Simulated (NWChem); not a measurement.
|  | SMILES | formula | geometry optimised at |
|---|---|---|---|
| A | IB(I)I | BI3 | PBE0/def2-SVP |
| B | Cl[SiH3] | SiH3Cl | PBE0/def2-SVP |
| C | CC(Cl)Cl | C2H4Cl2 | PBE0/def2-SVP |
| D | FC(Br)(Br)Br | CBr3F | PBE0/def2-SVP |

Question: Rank by dipole moment, lowest first, as NWChem gives it at B3LYP/def2-SVPD; def2 core potentials past Kr.

Answer: A (0.00 D), D (0.48 D), B (1.38 D), C (2.10 D)
